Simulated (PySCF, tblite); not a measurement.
# C3HBClF4O2 radical: geometry, infrared bands and EPR parameters

Wanted: the infrared bands and EPR parameters of C3HBClF4O2 radical (`F[C@@H]1OB(Cl)O[C]1C(F)(F)F`), by calculation.

Computed with tblite 0.8.0 and PySCF 2.14.0, with density-fitted response routines of our own, on a single molecule in the gas phase. Atoms count from 0, in the outputs and in this text.

## Step 1: The molecule as given

12 atoms, charge 0, multiplicity 2; geometry from: force field or distance geometry start.

Bonds of the start (Å): F0–C1 1.38, C1–O2 1.42, O2–B3 1.44, B3–Cl4 1.85, B3–O5 1.47, O5–C6 1.40, C6–C7 1.50, C7–F8 1.38, C7–F9 1.40, C7–F10 1.38, C6–C1 1.51, C1–H11 1.09.

## Step 2: Geometry optimisation with GFN2-xTB

The job: settings as JSON, then the geometry in Å.

```
{"job": {"kind": "relax", "xc": "GFN2-xTB", "basis": "xTB"}, "charge": 0, "multiplicity": 2}
F      0.425800     0.312900    -1.586200
C      0.297600     1.068600    -0.442400
O      1.607400     1.262300     0.078800
B      1.836400    -0.034900     0.666700
Cl     3.025400    -1.272900    -0.026600
O      0.573100    -0.434400     1.291800
C     -0.418800     0.317300     0.656500
C     -1.492200    -0.591600     0.124400
F     -2.100900    -1.342400     1.110600
F     -2.500700     0.195300    -0.444000
F     -1.014400    -1.480300    -0.819500
H     -0.237500     1.999400    -0.636000
```

On the command line:

```
$ OMP_NUM_THREADS=1 python probes_run.py task.json out
```

The driver reads the jobs from task.json and runs them one after another.

Output:

```text
step      E/eV     max force
  0   -1082.24229    2.686
  1   -1082.65779    2.114
  2   -1082.91344    1.223
  3   -1082.99860    0.827
  4   -1083.07208    0.928
  5   -1083.10931    0.950
  6   -1083.19927    0.854
  7   -1083.27359    1.084
  8   -1083.39926    1.331
  9   -1083.50662    1.212
 10   -1083.60637    0.813
 11   -1083.66288    0.726
 12   -1083.71721    0.682
 13   -1083.77713    0.731
 14   -1083.82127    0.535
 15   -1083.84533    0.366
 16   -1083.86213    0.376
 17   -1083.87514    0.301
 18   -1083.88506    0.260
 19   -1083.88906    0.220
 20   -1083.89342    0.147
 21   -1083.89654    0.149
 22   -1083.89938    0.153
 23   -1083.90160    0.157
 24   -1083.90349    0.149
 25   -1083.90494    0.129
 26   -1083.90618    0.107
 27   -1083.90747    0.114
 28   -1083.90894    0.136
 29   -1083.91040    0.112
 30   -1083.91165    0.098
 31   -1083.91270    0.097
 32   -1083.91379    0.117
 33   -1083.91518    0.126
 34   -1083.91706    0.145
 35   -1083.91955    0.133
 36   -1083.92254    0.153
 37   -1083.92543    0.142
 38   -1083.92749    0.095
 39   -1083.92866    0.078
 40   -1083.92921    0.053
 41   -1083.92947    0.034
 42   -1083.92965    0.032
 43   -1083.92981    0.034
 44   -1083.92995    0.036
 45   -1083.93009    0.034
 46   -1083.93028    0.033
 47   -1083.93048    0.043
 48   -1083.93069    0.045
 49   -1083.93101    0.052
 50   -1083.93139    0.058
 51   -1083.93173    0.043
 52   -1083.93193    0.029
 53   -1083.93206    0.026
 54   -1083.93219    0.028
 55   -1083.93230    0.030
 56   -1083.93236    0.021
 57   -1083.93239    0.011
 58   -1083.93240    0.013
 59   -1083.93241    0.008
```

Step by step: (not every step is listed)

```csv
step,energy from step 0 (eV),largest force (eV/Å)
0,0.0000,2.6857
1,-0.4155,2.1140
2,-0.6712,1.2233
3,-0.7563,0.8271
4,-0.8298,0.9284
5,-0.8670,0.9497
6,-0.9570,0.8543
7,-1.0313,1.0840
8,-1.1570,1.3306
12,-1.4749,0.6824
16,-1.6198,0.3755
20,-1.6511,0.1471
24,-1.6612,0.1490
28,-1.6667,0.1356
32,-1.6715,0.1165
36,-1.6803,0.1534
40,-1.6869,0.0529
44,-1.6877,0.0359
48,-1.6884,0.0447
52,-1.6896,0.0287
54,-1.6899,0.0282
55,-1.6900,0.0298
56,-1.6901,0.0206
57,-1.6901,0.0107
58,-1.6901,0.0128
59,-1.6901,0.0079
```

Distances of close pairs at the start and the end, largest changes first:

```csv
bond,before (Å),after (Å),change (Å)
B3–Cl4,1.851,1.678,-0.173
O2–B3,1.442,1.373,-0.069
B3–O5,1.465,1.396,-0.069
C7–F9,1.400,1.338,-0.062
O5–C6,1.397,1.345,-0.053
C7–F8,1.381,1.339,-0.042
C1–O2,1.423,1.386,-0.037
C7–F10,1.382,1.345,-0.037
```

The next job starts from the end point, and lists it.

## Step 3: Vibrational analysis with GFN2-xTB

The job: settings as JSON, then the geometry in Å.

```
{"job": {"kind": "ir", "xc": "GFN2-xTB", "basis": "xTB"}, "charge": 0, "multiplicity": 2}
F      0.189300     0.917376    -1.908150
C      0.324734     1.037808    -0.540822
O      1.670363     0.998668    -0.212059
B      1.934827    -0.144437     0.501588
Cl     3.441974    -0.623841     1.061766
O      0.754059    -0.848064     0.745185
C     -0.243887    -0.148914     0.176159
C     -1.630333    -0.673408     0.123853
F     -2.055264    -1.112868     1.315154
F     -2.474835     0.286610    -0.270430
F     -1.786312    -1.701420    -0.728854
H     -0.123427     2.011803    -0.289417
```

Output:

```text
mode    cm-1     km/mol
  1      20.0      0.15
  2      30.6      1.41
  3     100.0      2.43
  4     109.4      2.03
  5     188.7      1.37
  6     217.4      0.36
  7     283.7      0.36
  8     313.2      9.04
  9     359.1      5.53
 10     420.9      1.63
 11     446.9      6.91
 12     498.4     32.06
 13     525.5      5.86
 14     554.1     31.72
 15     579.1     14.48
 16     673.2     29.18
 17     802.3      3.25
 18     836.3     37.60
 19     937.2    106.12
 20     995.5    373.99
 21    1012.6    176.06
 22    1030.2    359.09
 23    1052.6     42.59
 24    1084.6    300.98
 25    1116.0    227.07
 26    1193.9    122.80
 27    1233.6     99.86
 28    1251.4     23.60
 29    1364.4     62.54
 30    2871.2      3.45
```

The strongest bands and the atoms that carry them (share of the mass-weighted mode):

```csv
cm⁻¹,km/mol,atoms
937,106.1,"C1 55 %, F0 23 %"
996,374.0,"C7 57 %, F10 23 %"
1013,176.1,"B3 55 %, O5 16 %, O2 11 %"
1030,359.1,"C7 50 %, F8 23 %"
1085,301.0,"C7 64 %, F9 19 %"
1116,227.1,"B3 54 %, O2 19 %"
1194,122.8,"H11 50 %, B3 13 %, O2 11 %, C1 10 %"
1234,99.9,"C6 43 %, C1 21 %, H11 19 %"
```

## Step 4: g tensor and hyperfine couplings: B3LYP/pcH-1

The job, as its differences from that of step 3:

```diff
@@ -1,2 +1,2 @@
-{"job": {"kind": "ir", "xc": "GFN2-xTB", "basis": "xTB"}, "charge": 0, "multiplicity": 2}
+{"job": {"kind": "epr", "basis": "pcH-1"}, "charge": 0, "multiplicity": 2}
 F      0.189300     0.917376    -1.908150
```

With the program's defaults for keys left out, this is: UKS B3LYP, pcH-1 on B C Cl F H O, non-relativistic, mean-field spin-orbit, GIAO.

Output:

```text
UKS, coarse grid
  cycle   1  E = -1149.61313800  |g| = 9.54e-01
  cycle   2  E = -1149.07497800  |g| = 1.63e+00
  cycle   3  E = -1149.89913152  |g| = 9.12e-02
  cycle   4  E = -1149.90117451  |g| = 6.43e-02
  cycle   5  E = -1149.90278652  |g| = 1.44e-02
  cycle   6  E = -1149.90284480  |g| = 6.44e-03
  cycle   7  E = -1149.90286048  |g| = 1.63e-03
  cycle   8  E = -1149.90286123  |g| = 1.12e-03
  cycle   9  E = -1149.90286273  |g| = 2.82e-04
UKS, final grid
  cycle   1  E = -1149.90271619  |g| = 3.84e-04
  cycle   2  E = -1149.90271611  |g| = 6.41e-04
  cycle   3  E = -1149.90271624  |g| = 5.08e-05
  cycle   4  E = -1149.90271624  |g| = 1.63e-05
E = -1149.90271624 Eh   <S^2> = 0.7534 (exact 0.7500)
g shifts (ppm)      1          2          3
  rmc          -219       -219       -219
  gc             28         68         52
  oz_so         -77        385       1757
  total        -268        235       1591
hyperfine (MHz)  atom isotope    a_iso     a_fc   dipolar eigenvalues
    0   19F     245.02     244.23    -84.54    -78.89    163.43
    1   13C     -12.31     -12.30     -1.44     -0.47      1.91
    2   17O      -0.15      -0.15     -1.19     -0.59      1.79
    3   11B      -0.75      -0.76     -4.61      0.81      3.80
    4  35Cl       0.45       0.45     -2.70     -2.11      4.81
    5   17O     -14.63     -14.67    -50.87     24.57     26.30
    6   13C      94.94      94.97    -77.61    -76.90    154.52
    7   13C     -36.73     -36.74     -2.74      0.33      2.41
    8   19F      59.85      59.75    -39.13    -37.40     76.53
    9   19F       0.43       0.41    -19.63    -14.01     33.64
   10   19F     129.34     129.09    -69.67    -66.02    135.69
   11    1H      50.48      50.49     -5.90     -2.34      8.24
```

Wall time 2.3 min (1 thread of Arm Neoverse V1, shared host); peak memory 1.1 GiB.

Principal g values 2.00205, 2.00255, 2.00391; g(iso) = 2.00284, against 2.00232 for a free electron.

Hyperfine couplings; where a row names several nuclei, a(iso) is their mean (it holds for fast rotation or exchange) and the dipolar term the largest among them:

```csv
nuclei,isotope,a(iso) (MHz),"a(iso) (G, at g = 2.0023)",largest dipolar term (MHz)
F0,19F,245.0,87.4,163.4
C6,13C,94.9,33.9,154.5
"F8, F9, F10",19F,63.2,22.6,135.7
H11,1H,50.5,18.0,8.2
C7,13C,-36.7,-13.1,-2.7
O5,17O,-14.6,-5.2,-50.9
C1,13C,-12.3,-4.4,1.9
B3,11B,-0.8,-0.3,-4.6
Cl4,35Cl,0.5,0.2,4.8
O2,17O,-0.2,-0.1,1.8
```

Mulliken spin populations:

```csv
atom,value (e)
F0,0.03
C1,-0.03
O2,-0.01
B3,0.03
Cl4,0.01
O5,0.09
C6,0.83
C7,-0.02
F8,0.01
F9,0.00
F10,0.02
H11,0.02
```

In first order the couplings over 0.8 MHz of 19F, 1H give 16 distinct lines over 173.1 G, if the averaged nuclei exchange fast; the same motion can average rows kept apart here too.

The fields below are evaluated on a grid from the run's orbitals.

ELF in a plane through or near 8 of the atoms.

Ten even steps from ' ' (0.00) to '@' (0.90):
```
                                                        
                                                        
            ....                                        
        ::++##**==..                                    
      ::++%%@@@@##..  ..++++..    ::----..              
    ..==%%@@%%@@##..  ++@@@@--  ..++##**--..            
    ::**@@--**==%%--::%%@@@@--  ..==##**==..            
    --##@@--++--@@==++%%::**--..::++**==::              
    --##@@@@%%%%**%%--%%##@@--%%@@--::::                
    ..++####++==::::--::::==@@##@@--====::..            
      ::--::  ..++@@@@==::@@==++**++%%%%%%**::          
              --%%----%%++##@@--  ==@@##@@##::          
            ..**@@@@%%%%::====    ++@@@@##--            
            ..==%%%%++--++**--    ..====::..            
              ..----    ::--..                          
                                                        
                                                        
                                                        
                                                        
                                                        
```
The map spans 11.9 Å across and 8.9 Å up, centred on the molecule. Atoms in the plane (x, y in Å): C1 (-0.5, -1.1), O2 (-1.8, -0.8), B3 (-1.9, 0.6), Cl4 (-3.4, 1.4), O5 (-0.7, 1.2), C6 (0.2, 0.2), C7 (1.7, 0.5), F9 (2.4, -0.6).

log10 of the density (e/Å³) in the same plane.

Ten even steps from ' ' (-4.0) to '@' (1.7):
```
                                                        
        ..........                                      
      ..::::----::::..                                  
    ::--==========--::::----::..::------::..            
  ..--==++++**++++==--======------======--::            
  ::--==****####**++==++****======++**++==--..          
..::==++**##@@##**++++######++==++**##**++==::          
..::==++**##@@####****##@@%%**++****##**++==::          
..::--==****######@@##############%%##**++==::          
  ::--==++++++****####****##@@####%%##**++==--..        
  ..::----====++**####****####******##%%##++==::        
    ..::::--==++##%%%%######****++**%%%%##++==::        
        ..::--++**######%%@@**++==++**##**++--..        
          ..--==++********##**++====++++====::          
            ::--======++++**++==----------::            
              ::::----====++==--::........              
                ....::::------::..                      
                      ..........                        
                                                        
                                                        
```
The map spans 11.9 Å across and 8.9 Å up, centred on the molecule. Atoms in the plane (x, y in Å): C1 (-0.5, -1.1), O2 (-1.8, -0.8), B3 (-1.9, 0.6), Cl4 (-3.4, 1.4), O5 (-0.7, 1.2), C6 (0.2, 0.2), C7 (1.7, 0.5), F9 (2.4, -0.6).

On the surface of density 0.002 e/bohr³ the electrostatic potential runs from -0.62 V near O2 to 1.92 V near B3.

The spin density lies nearest to C6 62 %; O5 13 %.

## Step 5: What came out

```
                                                                  quantity                 value
                                 strongest single infrared mode (GFN2-xTB)  996 cm⁻¹, 374 km/mol
                                              zero-point energy (GFN2-xTB)         31.6 kcal/mol
                                                            g(iso) (B3LYP)               2.00284
                                                                      ⟨S²⟩    0.753 (exact 0.75)
                                        largest a(iso) (averaged by class)  19F on F0, 245.0 MHz
potential on the surface of density 0.002 e/bohr³, 1st and 99th percentile    -0.62 V and 1.92 V
```

What this shows: Relaxing lowered the energy by 1.690 eV in 59 steps; the close pair that moved most is B3–Cl4, from 1.851 to 1.678 Å. All 30 modes are real, so the xTB geometry is a minimum. The strongest single mode, at 996 cm⁻¹, moves mainly C7. GFN2-xTB is a fitted tight-binding method: band positions and strengths are rough. Its intensities can rank the bands wrongly. Most of the unpaired spin sits on C6 (0.83 e). The isotropic g lies 0.5 ppt above the free-electron value. These values are for one conformer; the search (at its own cheap level) found 2 more, at 0.04, 0.19 kcal/mol (those within 0.05 may be mirror or relabelled copies), and measured spectra average over such forms.
